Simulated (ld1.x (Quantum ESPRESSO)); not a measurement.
**Pseudopotential generation for fluorine: TM, PBEsol**

Do these settings give a usable potential? It is generated, then checked for transferability, scattering, ghosts and hardness.

Method: ld1.x (Quantum ESPRESSO) 7.5, PBEsol, scalar-relativistic.

## 1. The design

Typed settings, in words:

- element: fluorine (F, Z = 9)
- type: norm-conserving Troullier–Martins (Kleinman–Bylander form)
- frozen core: [He]
- valence charge: 7
- reference configuration: 2s2 2p5
- partial waves: 2p (bound): rc 1.45 bohr; 3d channel at 0.15 Ry: rc 1.40 bohr; 2s (bound): rc 0.60 bohr
- local potential: the s channel
- core correction: not asked for

The outer shells as boxes (Hund's rule for the drawing; the calculation is spin-unpolarised):

```
[He] core
2s [↑↓]
2p [↑↓][↑↓][↑ ]
```

An earlier all-electron run gives the scale for the radii.

All-electron outer shells of the reference configuration (PBEsol, scalar-relativistic, ld1.x):

| shell | level (eV) | outermost node (bohr) | outermost maximum (bohr) |
| --- | --- | --- | --- |
| 1s | -661.16 | – | 0.11 |
| 2s | -29.72 | 0.24 | 0.76 |
| 2p | -11.05 | – | 0.71 |

## 2. The generation run

The input, F.in:

```
 &input
   title='F', zed=9., rel=1, dft='PBESOL', iswitch=3,
   config='[He] 2s2 2p5 3d-2',
   nld=3, rlderiv=1.60, eminld=-4.0, emaxld=5.0, deld=0.02
 /
 &inputp
   pseudotype=2, tm=.true., lloc=0,
   nlcc=.false.,
   file_pseudopw='F.UPF', file_wfcaegen='ae.wfc', file_wfcncgen='nc.wfc', file_beta='beta', file_chi='chi'
 /
3
2P  2  1   5.00   0.00  1.45  1.45  0.0
3D  3  2  -2.00   0.15  1.40  1.40  0.0
2S  1  0   2.00   0.00  0.60  0.60  0.0
 &test
   configts(1)='2s2 2p5'
 /
```

Launch:

```bash
$ ld1.x < F.in > F.out
```

Output in F.out (without the banner and most projector matrices):

```text
     Program LD1 v.7.5
     --------------------------- All-electron run ----------------------------

     F
     scalar relativistic calculation

     atomic number is  9.00
     dft =PBESOL   lsd =0 sic =0 latt =0  beta=0.20 tr2=1.0E-14
     Exchange-correlation= PBESOL
                           (   1   4  10   8   0   0   0)
     mesh =1105 r(mesh) =  99.76081 a.u. xmin = -7.00 dx = 0.01250
     1 Ry =  13.60569312 eV, c = 137.03599908

     n l     nl                  e(Ry)          e(Ha)          e(eV)
     1 0     1S 1( 2.00)       -48.5945       -24.2973      -661.1624
     2 0     2S 1( 2.00)        -2.1844        -1.0922       -29.7204
     2 1     2P 1( 5.00)        -0.8123        -0.4061       -11.0517

     final scf error:  4.9E-15 reached in  22 iterations

     Etot =    -198.896219 Ry,     -99.448109 Ha,   -2706.120913 eV

     Ekin =     198.653027 Ry,      99.326514 Ha,    2702.812129 eV
     Encl =    -476.966171 Ry,    -238.483086 Ha,   -6489.455357 eV
     Eh   =      99.223089 Ry,      49.611545 Ha,    1349.998902 eV
     Exc  =     -19.806164 Ry,      -9.903082 Ha,    -269.476588 eV

     normalization and overlap integrals

     s(1S/1S) =  1.000000  <r> =   0.1767  <r2> =    0.0421  r(max) =   0.1139
     s(2S/2S) =  1.000000  <r> =   1.0060  <r2> =    1.2343  r(max) =   0.7617
     s(2P/2P) =  1.000000  <r> =   1.1047  <r2> =    1.6352  r(max) =   0.7066

     ------------------------ End of All-electron run ------------------------

     --------------------- Generating NC pseudopotential ---------------------

      Generating local pot.: lloc=0, matching radius rcloc =   0.6000

      Wfc   2P  rcut= 1.459  Using Troullier-Martins method

      Wfc   3D  rcut= 1.388  Using Troullier-Martins method

     ------------------- End of pseudopotential generation -------------------

     [... the all-electron block is printed once more ...]


     Computing logarithmic derivative in   1.60247
     Computing logarithmic derivative in   1.60247
     Computing the partial wave expansion
       no projector for channel:   0
     R is outside the sphere for l=    1 j= 0.00
     R is outside the sphere for l=    2 j= 0.00

     ---------------------- Testing the pseudopotential ----------------------

     F
     scalar relativistic calculation

     atomic number is  9.00   valence charge is  7.00
     dft =PBESOL   lsd =0 sic =0 latt =0  beta=0.20 tr2=1.0E-14
     mesh =1105 r(mesh) =  99.76081 xmin = -7.00 dx = 0.01250

     n l     nl             e AE (Ry)        e PS (Ry)    De AE-PS (Ry)
     1 0     2S   1( 2.00)       -2.18441       -2.18444        0.00003
     2 1     2P   1( 5.00)       -0.81228       -0.81229        0.00000

     eps = 8.7E-15  iter = 16

     Etot =    -198.896219 Ry,     -99.448109 Ha,   -2706.120913 eV
     Etotps =   -47.421915 Ry,     -23.710958 Ha,    -645.208024 eV

     Ekin =      32.152660 Ry,      16.076330 Ha,     437.459220 eV
     Encl =    -100.722604 Ry,     -50.361302 Ha,   -1370.400845 eV
     Ehrt =      41.648745 Ry,      20.824372 Ha,     566.660040 eV
     Ecxc =      -8.733178 Ry,      -4.366589 Ha,    -118.820936 eV
     Epseu=     -11.767537 Ry,      -5.883769 Ha,    -160.105503 eV

     ---------------------- End of pseudopotential test ----------------------
```

Wall time 0.89 s (1 thread of Neoverse-V1, shared host). (Generation and the later configuration tests together.)

All-electron and pseudo partial waves u(r) = r·R(r), from the program's wave files:

| r (bohr) | 2p AE | 2p PS |
| --- | --- | --- |
| 0.072 | 0.0807 | 0.0279 |
| 0.145 | 0.2428 | 0.1095 |
| 0.217 | 0.4124 | 0.2326 |
| 0.290 | 0.5648 | 0.3848 |
| 0.362 | 0.6861 | 0.5436 |
| 0.435 | 0.7787 | 0.6947 |
| 0.507 | 0.8421 | 0.8186 |
| 0.580 | 0.8819 | 0.9089 |
| 0.652 | 0.9011 | 0.9601 |
| 0.725 | 0.9047 | 0.9770 |
| 0.798 | 0.8960 | 0.9656 |
| 0.870 | 0.8783 | 0.9358 |
| 0.942 | 0.8543 | 0.8956 |
| 1.015 | 0.8253 | 0.8510 |
| 1.088 | 0.7932 | 0.8067 |
| 1.160 | 0.7597 | 0.7655 |
| 1.232 | 0.7253 | 0.7271 |
| 1.305 | 0.6901 | 0.6905 |
| 1.378 | 0.6552 | 0.6552 |
| 1.450 | 0.6213 | 0.6213 |
| 1.522 | 0.5883 | 0.5883 |
| 1.595 | 0.5558 | 0.5558 |
| 1.668 | 0.5245 | 0.5245 |
| 1.740 | 0.4949 | 0.4949 |
| 1.812 | 0.4666 | 0.4666 |
| 1.885 | 0.4393 | 0.4393 |

## 3. Transferability test

The input, F.test.in:

```
 &input
   title='F', zed=9., rel=1, dft='PBESOL', iswitch=2,
   config='[He] 2s2 2p5 3d-2'
 /
 &test
   file_pseudo='F.UPF', nconf=8,
   configts(1)='2s2 2p5',
   configts(2)='2s2 2p4',
   configts(3)='2s2 2p3',
   configts(4)='2s2 2p2',
   configts(5)='2s1 2p5',
   configts(6)='2s1 2p6',
   configts(7)='2s2 2p5.3',
   configts(8)='2s2 2p1'
 /
```

Launch:

```bash
$ ld1.x < F.test.in > F.test.out
```

F.test.out, the pseudopotential blocks:

```text
     ---------------------- Testing the pseudopotential ----------------------

     F
     scalar relativistic calculation

     atomic number is  9.00   valence charge is  7.00
     dft =PBESOL   lsd =0 sic =0 latt =0  beta=0.20 tr2=1.0E-14
     mesh =1105 r(mesh) =  99.76081 xmin = -7.00 dx = 0.01250

     n l     nl             e AE (Ry)        e PS (Ry)    De AE-PS (Ry)
     1 0     2S   1( 2.00)       -2.18441       -2.18444        0.00003
     2 1     2P   1( 5.00)       -0.81228       -0.81229        0.00000

     eps = 5.5E-15  iter = 16

     Etot =    -198.896219 Ry,     -99.448109 Ha,   -2706.120914 eV
     Etotps =   -47.421915 Ry,     -23.710958 Ha,    -645.208024 eV

     Ekin =      32.152660 Ry,      16.076330 Ha,     437.459220 eV
     Encl =    -100.722604 Ry,     -50.361302 Ha,   -1370.400844 eV
     Ehrt =      41.648745 Ry,      20.824372 Ha,     566.660040 eV
     Ecxc =      -8.733178 Ry,      -4.366589 Ha,    -118.820936 eV
     Epseu=     -11.767537 Ry,      -5.883769 Ha,    -160.105503 eV

     ---------------------- End of pseudopotential test ----------------------

     ---------------------- Testing the pseudopotential ----------------------

     F
     [...]
     n l     nl             e AE (Ry)        e PS (Ry)    De AE-PS (Ry)
     1 0     2S   1( 2.00)       -3.46782       -3.47094        0.00312
     2 1     2P   1( 4.00)       -2.07413       -2.06941       -0.00472

     eps = 9.2E-15  iter = 14

     Etot =    -197.476466 Ry,     -98.738233 Ha,   -2686.804198 eV
     Etotps =   -46.003575 Ry,     -23.001787 Ha,    -625.910524 eV
     dEtot_ae =       1.419752 Ry
     dEtot_ps =       1.418340 Ry,   Delta E=       0.001412 Ry

     [...]
     ---------------------- End of pseudopotential test ----------------------

     ---------------------- Testing the pseudopotential ----------------------

     F
     [...]
     n l     nl             e AE (Ry)        e PS (Ry)    De AE-PS (Ry)
     1 0     2S   1( 2.00)       -4.97983       -4.97972       -0.00011
     2 1     2P   1( 3.00)       -3.59242       -3.56596       -0.02645  !

     eps = 5.7E-15  iter = 20

     Etot =    -194.663071 Ry,     -97.331535 Ha,   -2648.526005 eV
     Etotps =   -43.203603 Ry,     -21.601802 Ha,    -587.814967 eV
     dEtot_ae =       4.233148 Ry
     dEtot_ps =       4.218312 Ry,   Delta E=       0.014836 Ry

     [...]
     ---------------------- End of pseudopotential test ----------------------

     ---------------------- Testing the pseudopotential ----------------------

     F
     [...]
     n l     nl             e AE (Ry)        e PS (Ry)    De AE-PS (Ry)
     1 0     2S   1( 2.00)       -6.68351       -6.66406       -0.01945  !
     2 1     2P   1( 2.00)       -5.33500       -5.25429       -0.08071  !

     eps = 8.9E-15  iter = 13

     Etot =    -190.217225 Ry,     -95.108612 Ha,   -2588.037187 eV
     Etotps =   -38.807752 Ry,     -19.403876 Ha,    -528.006366 eV
     dEtot_ae =       8.678994 Ry
     dEtot_ps =       8.614163 Ry,   Delta E=       0.064831 Ry

     [...]
     ---------------------- End of pseudopotential test ----------------------

     ---------------------- Testing the pseudopotential ----------------------

     F
     [...]
     n l     nl             e AE (Ry)        e PS (Ry)    De AE-PS (Ry)
     1 0     2S   1( 1.00)       -3.48092       -3.49101        0.01008  !
     2 1     2P   1( 5.00)       -2.08348       -2.08990        0.00642  !

     eps = 6.5E-15  iter = 17

     Etot =    -196.080875 Ry,     -98.040438 Ha,   -2667.816217 eV
     Etotps =   -44.602307 Ry,     -22.301154 Ha,    -606.845307 eV
     dEtot_ae =       2.815343 Ry
     dEtot_ps =       2.819608 Ry,   Delta E=      -0.004264 Ry

     [...]
     ---------------------- End of pseudopotential test ----------------------

     ---------------------- Testing the pseudopotential ----------------------

     F
     [...]
     n l     nl             e AE (Ry)        e PS (Ry)    De AE-PS (Ry)
     1 0     2S   1( 1.00)       -2.22012       -2.22119        0.00107
     2 1     2P   1( 6.00)       -0.84401       -0.84763        0.00362

     eps = 3.6E-15  iter = 25

     Etot =    -197.522087 Ry,     -98.761043 Ha,   -2687.424895 eV
     Etotps =   -46.049081 Ry,     -23.024541 Ha,    -626.529670 eV
     dEtot_ae =       1.374132 Ry
     dEtot_ps =       1.372834 Ry,   Delta E=       0.001298 Ry

     [...]
     ---------------------- End of pseudopotential test ----------------------

     ---------------------- Testing the pseudopotential ----------------------

     F
     [...]
     n l     nl             e AE (Ry)        e PS (Ry)    De AE-PS (Ry)
     1 0     2S   1( 2.00)       -1.85443       -1.85348       -0.00096
     2 1     2P   1( 5.30)       -0.49277       -0.49279        0.00002

     eps = 8.2E-15  iter = 14

     Etot =    -199.091187 Ry,     -99.545594 Ha,   -2708.773594 eV
     Etotps =   -47.616913 Ry,     -23.808456 Ha,    -647.861101 eV
     dEtot_ae =      -0.194968 Ry
     dEtot_ps =      -0.194998 Ry,   Delta E=       0.000029 Ry

     [...]
     ---------------------- End of pseudopotential test ----------------------

     ---------------------- Testing the pseudopotential ----------------------

     F
     [...]
     n l     nl             e AE (Ry)        e PS (Ry)    De AE-PS (Ry)
     1 0     2S   1( 2.00)       -8.55411       -8.48780       -0.06631  !
     2 1     2P   1( 1.00)       -7.27887       -7.09436       -0.18451  !

     eps = 5.7E-15  iter = 15

     Etot =    -183.926283 Ry,     -91.963141 Ha,   -2502.444558 eV
     Etotps =   -32.644351 Ry,     -16.322175 Ha,    -444.149020 eV
     dEtot_ae =      14.969936 Ry
     dEtot_ps =      14.777564 Ry,   Delta E=       0.192372 Ry

     [...]
     ---------------------- End of pseudopotential test ----------------------
```

Excitation and ionisation energies from 2s2 2p5, with the error of the potential.

```csv
valence configuration,charge,ΔE all-electron (eV),error AE − PS (meV)
2s2 2p4,+1,19.317,+19
2s2 2p3,+2,57.595,+202
2s2 2p2,+3,118.084,+882
2s1 2p5,+1,38.305,-58
2s1 2p6,0,18.696,+18
2s2 2p5.3,-0.3,-2.653,+0.4
2s2 2p1,+4,203.676,+2617
```

## 4. Does it scatter like the atom?

Taken from the files of the generation run. The phase is arctan(r·u′/u) with u = r·R, unwrapped, with energies in Ry. A pole is an energy at which the radial function vanishes at the test radius. The pseudo phase is shifted by a multiple of π to meet the all-electron one at the reference energy. Levels narrower than the energy grid can be missing from the poles. The last column is the largest difference on the grid between −1 and +1 Ry.

```tsv
channel	radius (bohr)	reference (Ry)	poles AE	poles PS	window around the reference with phases within 0.05 rad (Ry)	largest difference near zero (rad)
s	1.60	-2.18	-1.18	-1.18	the whole range	0.001
p	1.60	-0.81	0.20	0.21	below 3.5	0.005
d	1.60	0.15	none	none	the whole range	0.000
```

Phases (rad) along the scan:

| E (Ry) | p AE | p PS | d AE | d PS |
| --- | --- | --- | --- | --- |
| -4.00 | 1.224 | 1.225 | 1.312 | 1.312 |
| -3.52 | 1.190 | 1.192 | 1.301 | 1.301 |
| -3.04 | 1.143 | 1.144 | 1.289 | 1.289 |
| -2.56 | 1.069 | 1.071 | 1.275 | 1.275 |
| -2.08 | 0.937 | 0.939 | 1.259 | 1.259 |
| -1.60 | 0.631 | 0.635 | 1.241 | 1.241 |
| -1.12 | -0.233 | -0.232 | 1.219 | 1.219 |
| -0.64 | -1.130 | -1.130 | 1.193 | 1.193 |
| -0.16 | -1.454 | -1.453 | 1.160 | 1.160 |
| 0.32 | -1.600 | -1.596 | 1.120 | 1.120 |
| 0.80 | -1.688 | -1.683 | 1.068 | 1.068 |
| 1.28 | -1.755 | -1.748 | 0.998 | 0.998 |
| 1.76 | -1.815 | -1.804 | 0.901 | 0.901 |
| 2.24 | -1.875 | -1.859 | 0.757 | 0.757 |
| 2.72 | -1.943 | -1.919 | 0.537 | 0.538 |
| 3.20 | -2.027 | -1.990 | 0.201 | 0.203 |
| 3.68 | -2.139 | -2.080 | -0.236 | -0.233 |
| 4.16 | -2.303 | -2.203 | -0.646 | -0.643 |
| 4.64 | -2.557 | -2.381 | -0.938 | -0.934 |

## 5. Cutoff and ghost test in a Bessel basis

This step uses the generator's waves and projectors in a separate script. Basis: spherical Bessel functions vanishing at 20 bohr, q² up to the cutoff; potential fixed at the reference.

All-electron valence levels (Ry): 2p -0.8123, 2s -2.1844. The lowest levels of each channel (Ry) by cutoff; the last column sums, over occupied levels, occupation times the distance from the level at 400 Ry. A positive value at high cutoff is not a bound level.

| cutoff (Ry) | p #1 | d #1 | s #1 | f #1 | Σ f·Δε (mRy) |
| --- | --- | --- | --- | --- | --- |
| 8 | -0.0076 | 0.0807 | -1.8737 | 0.1213 | 4644.3 |
| 18 | -0.2242 | 0.0807 | -1.9395 | 0.1213 | 3429.9 |
| 35 | -0.6554 | 0.0807 | -2.0180 | 0.1213 | 1116.7 |
| 55 | -0.7989 | 0.0807 | -2.1247 | 0.1213 | 185.8 |
| 80 | -0.8119 | 0.0807 | -2.1685 | 0.1213 | 33.5 |
| 120 | -0.8122 | 0.0807 | -2.1770 | 0.1213 | 15.0 |
| 180 | -0.8123 | 0.0807 | -2.1802 | 0.1213 | 8.0 |
| 200 | -0.8123 | 0.0807 | -2.1818 | 0.1213 | 4.7 |
| 260 | -0.8123 | 0.0807 | -2.1838 | 0.1213 | 0.7 |
| 350 | -0.8123 | 0.0807 | -2.1840 | 0.1213 | 0.3 |
| 400 | -0.8123 | 0.0807 | -2.1842 | 0.1213 | 0.0 |

The sum stays within 10 mRy from 180 Ry and within 1 mRy from 260 Ry. The sum leaves out empty levels, which can need more. Ghost test: no level below the all-electron spectrum of its channel (p, d, s, f tested).

## 6. Results

| quantity | value |
| --- | --- |
| cutoffs for 10 and 1 mRy, occupied levels | 180 Ry and 260 Ry |
| bound ghosts | none found |
| largest test error (AE − PS) | +2617 meV, for 2s2 2p1 |
| largest phase difference near zero energy, channels read | 0.005 rad |

What this shows: By total energies transferability is poor: the largest error is 2617 meV on 203.7 eV, for 2s2 2p1. That test lies far up in energy; among those under 40 eV, nearer to bonding, the largest error is 58 meV. By its cutoff, 180 Ry for the looser tolerance, it is very hard. The slowest occupied level is 2s: taken alone it needs 230 Ry to come within 1 mRy, against 80 Ry for 2p. No bound ghost shows below the valence levels. Near zero energy the phases of the channels with partial waves agree within 0.005 rad. All of this concerns the isolated atom, not yet a solid.
